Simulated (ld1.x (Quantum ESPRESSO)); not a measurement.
# Potentials for Au that differ in a few settings, part 3 of 4

Aim: generate and test one potential in full, then change a few of its settings and see what happens to hardness, ghosts and transferability.

ld1.x (Quantum ESPRESSO) 7.5; first potential LDA (PZ), fully relativistic. The steps go on from the part before.

### Step 5. Variant: waves 6s channel at 7.4 Ry: rcut 1.95, rcutus 2.50 bohr; core correction none …

In full, the change is: waves 6s channel at 7.4 Ry: rcut 1.95, rcutus 2.50 bohr; core correction none (was a·sin(br)/r model core inside 1.54 bohr).

Input file Au.in:

```
 &input
   title='Au', zed=79., rel=2, dft='PZ', iswitch=3,
   config='[Xe] 4f14 5d10 5f-2 6s1 6p0', rel_dist='average',
   nld=7, rlderiv=2.70, eminld=-6.0, emaxld=5.0, deld=0.02
 /
 &inputp
   pseudotype=3, lpaw=.true., tm=.true., lloc=-1, rcloc=1.70,
   nlcc=.false.,
   which_augfun='PSQ', rmatch_augfun_nc=.true.,
   file_pseudopw='Au.UPF', file_wfcaegen='ae.wfc', file_wfcncgen='nc.wfc', file_beta='beta', file_chi='chi', file_wfcusgen='us.wfc'
 /
8
6S  1  0   1.00   0.00  1.95  2.50  0.0
6S  1  0   0.00   7.40  1.95  2.50  0.0
5P  2  1   6.00   0.00  1.70  2.05  0.0
6P  3  1   0.00   0.00  1.70  2.05  0.0
5D  3  2  10.00   0.00  1.10  1.50  0.0
5D  3  2   0.00  -0.20  1.10  1.50  0.0
5F  4  3  -2.00   0.10  1.90  2.40  0.0
5F  4  3  -2.00   0.55  1.90  2.40  0.0
 &test
   configts(1)='5p6 5d10 6s1 6p0'
 /
```

The run is started by

```console
$ ld1.x < Au.in > Au.out
```

The output, Au.out (without the banner and most projector matrices):

```text
     Program LD1 v.7.5
 state nlj           5           2   1.5000000000000000       not converged
 state nlj           5           2   2.5000000000000000       not converged
 state nlj           5           1  0.50000000000000000       not converged
 state nlj           5           1   1.5000000000000000       not converged
 state nlj           4           3   2.5000000000000000       not converged
 state nlj           4           3   3.5000000000000000       not converged
 state nlj           5           2   1.5000000000000000       not converged
 state nlj           5           2   2.5000000000000000       not converged
 state nlj           6           0  0.50000000000000000       not converged
 state nlj           6           1  0.50000000000000000       not converged
 state nlj           6           1   1.5000000000000000       not converged
 classical turning point too close to mesh           6           1           1
 classical turning point too close to mesh           6           1          -2
     [... all-electron run as in step 2 ...]


     --------------------- Generating PAW atomic setup --------------------

      Generating local potential from pseudized AE potential:
      Matching radius rcloc =   1.7000

      Local pseudo, rcloc= 1.700 Estimated cut-off energy=     8.83 Ry

      Computing core charge for PAW:

       r > 0.77 : true rho core
       r < 0.77 : rho core = a sin(br)/r    a=  44.44  b=   3.39

      Integrated core pseudo-charge :  14.41

     Fully relativistic calculation: |psi|^2

     Wfc 6S LC norm =  0.99993996 SC norm =  0.00005761 missing  0.00000243
     Speed at rcutus      0.497 a.u.,  v/c =  0.003624,  (v/c)^2 =  0.00001314

     Wfc 5P LC norm =  0.99949515 SC norm =  0.00050485 missing  0.00000000
     Speed at rcutus      0.384 a.u.,  v/c =  0.002804,  (v/c)^2 = -0.00000787

     Wfc 5P LC norm =  0.99957637 SC norm =  0.00042360 missing  0.00000003
     Speed at rcutus      0.443 a.u.,  v/c =  0.003230,  (v/c)^2 = -0.00001043

     Wfc 6P LC norm =  0.99997491 SC norm =  0.00002488 missing  0.00000021
     Speed at rcutus      0.490 a.u.,  v/c =  0.003574,  (v/c)^2 =  0.00001277

     Wfc 6P LC norm =  0.99998284 SC norm =  0.00001416 missing  0.00000299
     Speed at rcutus      0.349 a.u.,  v/c =  0.002550,  (v/c)^2 =  0.00000650

     Wfc 5D LC norm =  0.99978055 SC norm =  0.00021942 missing  0.00000004
     Speed at rcutus      1.466 a.u.,  v/c =  0.010699,  (v/c)^2 =  0.00011447

     Wfc 5D LC norm =  0.99980057 SC norm =  0.00019776 missing  0.00000167
     Speed at rcutus      1.483 a.u.,  v/c =  0.010820,  (v/c)^2 =  0.00011708
      Wfc-us  6S rcutus= 2.473  Estimated cut-off energy=     7.43 Ry
      Wfc-us  6S rcutus= 2.473  Estimated cut-off energy=     8.29 Ry
      Wfc-us  5P rcutus= 2.025  Estimated cut-off energy=    21.93 Ry
      Wfc-us  5P rcutus= 2.025  Estimated cut-off energy=    21.50 Ry
      Wfc-us  6P rcutus= 2.025  Estimated cut-off energy=    16.66 Ry
      Wfc-us  6P rcutus= 2.025  Estimated cut-off energy=    40.06 Ry
      Wfc-us  5D rcutus= 1.500  Estimated cut-off energy=    50.68 Ry
      Wfc-us  5D rcutus= 1.500  Estimated cut-off energy=    50.43 Ry
      Wfc-us  5D rcutus= 1.500  Estimated cut-off energy=    51.71 Ry
      Wfc-us  5D rcutus= 1.500  Estimated cut-off energy=    51.10 Ry
      Wfc-us  5F rcutus= 2.412  Estimated cut-off energy=    24.02 Ry
      Wfc-us  5F rcutus= 2.412  Estimated cut-off energy=    24.02 Ry
      Wfc-us  5F rcutus= 2.412  Estimated cut-off energy=    24.39 Ry
      Wfc-us  5F rcutus= 2.412  Estimated cut-off energy=    24.38 Ry

     Required augmentation: PSQ   radius:    2.500000
      Problem with multipole  3  1: 13  3 l3=  4      0.0000183

     Q pseudized with Bessel functions
     Expected ecutrho=     349.4574 due to l1=  2   l2=  3

     Estimated PAW energy = -884.028643 Ryd

     The PAW screened D coefficients
     1.72598     6.20136     0.00000     0.00000     0.00000     0.00000
     0.00000     0.00000     0.00000     0.00000     0.00000     0.00000
     0.00000     0.00000
     6.20136    24.43990     0.00000     0.00000     0.00000     0.00000
     0.00000     0.00000     0.00000     0.00000     0.00000     0.00000
     0.00000     0.00000
     0.00000     0.00000    -3.69904     0.00000    -0.48829     0.00000
     0.00000     0.00000     0.00000     0.00000     0.00000     0.00000
     0.00000     0.00000
     0.00000     0.00000     0.00000    -1.82798     0.00000     0.93607
     0.00000     0.00000     0.00000     0.00000     0.00000     0.00000
     0.00000     0.00000
     0.00000     0.00000    -0.48829     0.00000     0.09097     0.00000
     0.00000     0.00000     0.00000     0.00000     0.00000     0.00000
     0.00000     0.00000
     0.00000     0.00000     0.00000     0.93607     0.00000     0.37102
     0.00000     0.00000     0.00000     0.00000     0.00000     0.00000
     0.00000     0.00000
     0.00000     0.00000     0.00000     0.00000     0.00000     0.00000
    -0.46577     0.00000    -0.32346     0.00000     0.00000     0.00000
     0.00000     0.00000
     0.00000     0.00000     0.00000     0.00000     0.00000     0.00000
     0.00000    -0.30919     0.00000    -0.22306     0.00000     0.00000
     0.00000     0.00000
     0.00000     0.00000     0.00000     0.00000     0.00000     0.00000
    -0.32346     0.00000    -0.22419     0.00000     0.00000     0.00000
     0.00000     0.00000
     0.00000     0.00000     0.00000     0.00000     0.00000     0.00000
     0.00000    -0.22306     0.00000    -0.16072     0.00000     0.00000
     0.00000     0.00000
     0.00000     0.00000     0.00000     0.00000     0.00000     0.00000
     0.00000     0.00000     0.00000     0.00000    -0.00047     0.00000
    -0.00077     0.00000
     0.00000     0.00000     0.00000     0.00000     0.00000     0.00000
     0.00000     0.00000     0.00000     0.00000     0.00000     0.00067
     0.00000     0.00042
     0.00000     0.00000     0.00000     0.00000     0.00000     0.00000
     0.00000     0.00000     0.00000     0.00000    -0.00077     0.00000
    -0.00033     0.00000
     0.00000     0.00000     0.00000     0.00000     0.00000     0.00000
     0.00000     0.00000     0.00000     0.00000     0.00000     0.00042
     0.00000     0.00086

     The PAW descreened D coefficients (US)
     0.96175     0.58046     0.00000     0.00000     0.00000     0.00000
     0.00000     0.00000     0.00000     0.00000     0.00000     0.00000
     0.00000     0.00000
     0.58046   -21.63885     0.00000     0.00000     0.00000     0.00000
     0.00000     0.00000     0.00000     0.00000     0.00000     0.00000
     0.00000     0.00000
     0.00000     0.00000     4.74397     0.00000     1.51035     0.00000
     0.00000     0.00000     0.00000     0.00000     0.00000     0.00000
     0.00000     0.00000
     0.00000     0.00000     0.00000     3.65647     0.00000    -0.54115
     0.00000     0.00000     0.00000     0.00000     0.00000     0.00000
     0.00000     0.00000
     0.00000     0.00000     1.51035     0.00000     0.45443     0.00000
     0.00000     0.00000     0.00000     0.00000     0.00000     0.00000
     0.00000     0.00000
     0.00000     0.00000     0.00000    -0.54115     0.00000    -2.09066
     0.00000     0.00000     0.00000     0.00000     0.00000     0.00000
     0.00000     0.00000
     0.00000     0.00000     0.00000     0.00000     0.00000     0.00000
    -0.29488     0.00000    -0.19733     0.00000     0.00000     0.00000
     0.00000     0.00000
     0.00000     0.00000     0.00000     0.00000     0.00000     0.00000
     0.00000    -0.22958     0.00000    -0.16187     0.00000     0.00000
     0.00000     0.00000
     0.00000     0.00000     0.00000     0.00000     0.00000     0.00000
    -0.19733     0.00000    -0.13130     0.00000     0.00000     0.00000
     0.00000     0.00000
     0.00000     0.00000     0.00000     0.00000     0.00000     0.00000
     0.00000    -0.16187     0.00000    -0.11384     0.00000     0.00000
     0.00000     0.00000
     0.00000     0.00000     0.00000     0.00000     0.00000     0.00000
     0.00000     0.00000     0.00000     0.00000     0.03687     0.00000
     0.04515     0.00000
     0.00000     0.00000     0.00000     0.00000     0.00000     0.00000
     0.00000     0.00000     0.00000     0.00000     0.00000     0.03725
     0.00000     0.04507
     0.00000     0.00000     0.00000     0.00000     0.00000     0.00000
     0.00000     0.00000     0.00000     0.00000     0.04515     0.00000
     0.05582     0.00000
     0.00000     0.00000     0.00000     0.00000     0.00000     0.00000
     0.00000     0.00000     0.00000     0.00000     0.00000     0.04507
     0.00000     0.05510

     ------------------- End of pseudopotential generation -------------------

 state nlj           5           2   1.5000000000000000       not converged
 state nlj           5           2   2.5000000000000000       not converged
 state nlj           5           1  0.50000000000000000       not converged
 state nlj           5           1   1.5000000000000000       not converged
 state nlj           4           3   2.5000000000000000       not converged
 state nlj           4           3   3.5000000000000000       not converged
 state nlj           5           2   1.5000000000000000       not converged
 state nlj           5           2   2.5000000000000000       not converged
 state nlj           6           0  0.50000000000000000       not converged
 state nlj           6           1  0.50000000000000000       not converged
 state nlj           6           1   1.5000000000000000       not converged
 classical turning point too close to mesh           6           1           1
 classical turning point too close to mesh           6           1          -2
     [... all-electron run as in step 2 ...]


     Computing logarithmic derivative in   2.71644
     Computing logarithmic derivative in   2.71644
     Computing the partial wave expansion
     R is outside the sphere for l=    0 j= 0.50
     R is outside the sphere for l=    0 j= 0.50
     R is outside the sphere for l=    1 j= 0.50
     R is outside the sphere for l=    1 j= 0.50
     R is outside the sphere for l=    1 j= 1.50
     R is outside the sphere for l=    1 j= 1.50
     R is outside the sphere for l=    2 j= 1.50
     R is outside the sphere for l=    2 j= 1.50
     R is outside the sphere for l=    2 j= 2.50
     R is outside the sphere for l=    2 j= 2.50
     R is outside the sphere for l=    3 j= 2.50
     R is outside the sphere for l=    3 j= 2.50
     R is outside the sphere for l=    3 j= 3.50
     R is outside the sphere for l=    3 j= 3.50

     ---------------------- Testing the pseudopotential ----------------------

     Au
     dirac relativistic calculation

     atomic number is 79.00   valence charge is 17.00
     dft = SLA  PZ   NOGX NOGC   lsd =0 sic =0 latt =0  beta=0.20 tr2=1.0E-14
     mesh =1279 r(mesh) = 100.03820 xmin = -7.00 dx = 0.01250

     n l  j  nl             e AE (Ry)       e PS (Ry)    De AE-PS (Ry)
     2 1 0.5 5P   1( 2.00)       -5.31035       -5.31036        0.00000
     2 1 1.5 5P   1( 4.00)       -4.08447       -4.08447        0.00000
     3 2 1.5 5D   1( 4.00)       -0.59421       -0.59421       -0.00000
     3 2 2.5 5D   1( 6.00)       -0.48120       -0.48122        0.00001
     1 0 0.5 6S   1( 1.00)       -0.44881       -0.44882        0.00000
     3 1 0.5 6P   1( 0.00)       -0.09773       -0.09773       -0.00000
     3 1 1.5 6P   1( 0.00)       -0.05590       -0.05590       -0.00000

     eps = 4.7E-17  iter =  4

     Etot =  -38075.090438 Ry,  -19037.545219 Ha, -518037.996136 eV
     Etotps =  -884.028681 Ry,    -442.014341 Ha,  -12027.822949 eV

     Ekin =     379.897830 Ry,     189.948915 Ha,    5168.773298 eV
     Encl =    -733.165538 Ry,    -366.582769 Ha,   -9975.225315 eV
     Ehrt =     178.937136 Ry,      89.468568 Ha,    2434.563756 eV
     Ecxc =    -709.698109 Ry,    -354.849055 Ha,   -9655.934687 eV

     ---------------------- End of pseudopotential test ----------------------
```

Wall time 4.1 s (1 thread, shared host). (Generation and the later configuration tests together.)

The new file went through the configuration test as well (its log is not shown).

Excitation and ionisation energies from 5p6 5d10 6s1 6p0, with the error of the potential.

| valence configuration | charge | ΔE all-electron (eV) | error AE − PS (meV) |
| --- | --- | --- | --- |
| 5p6 5d10 6s0 6p0 | +1 | 9.790 | -1.3 |
| 5p6 5d9 6s0 6p0 | +2 | 31.312 | -9.2 |
| 5p6 5d8 6s0 6p0 | +3 | 65.481 | -87 |
| 5p6 5d9 6s2 6p0 | 0 | 1.624 | -14 |
| 5p6 5d10 6s0 6p1 | 0 | 5.343 | -0.6 |
| 5p5 5d10 6s1 6p0 | +1 | 67.546 | -109 |
| 5p6 5d9 6s1 6p1 | 0 | 7.470 | -5.3 |

Against the first potential, the largest test error goes from -117 to -109 meV.

[end of part 3 of 4]
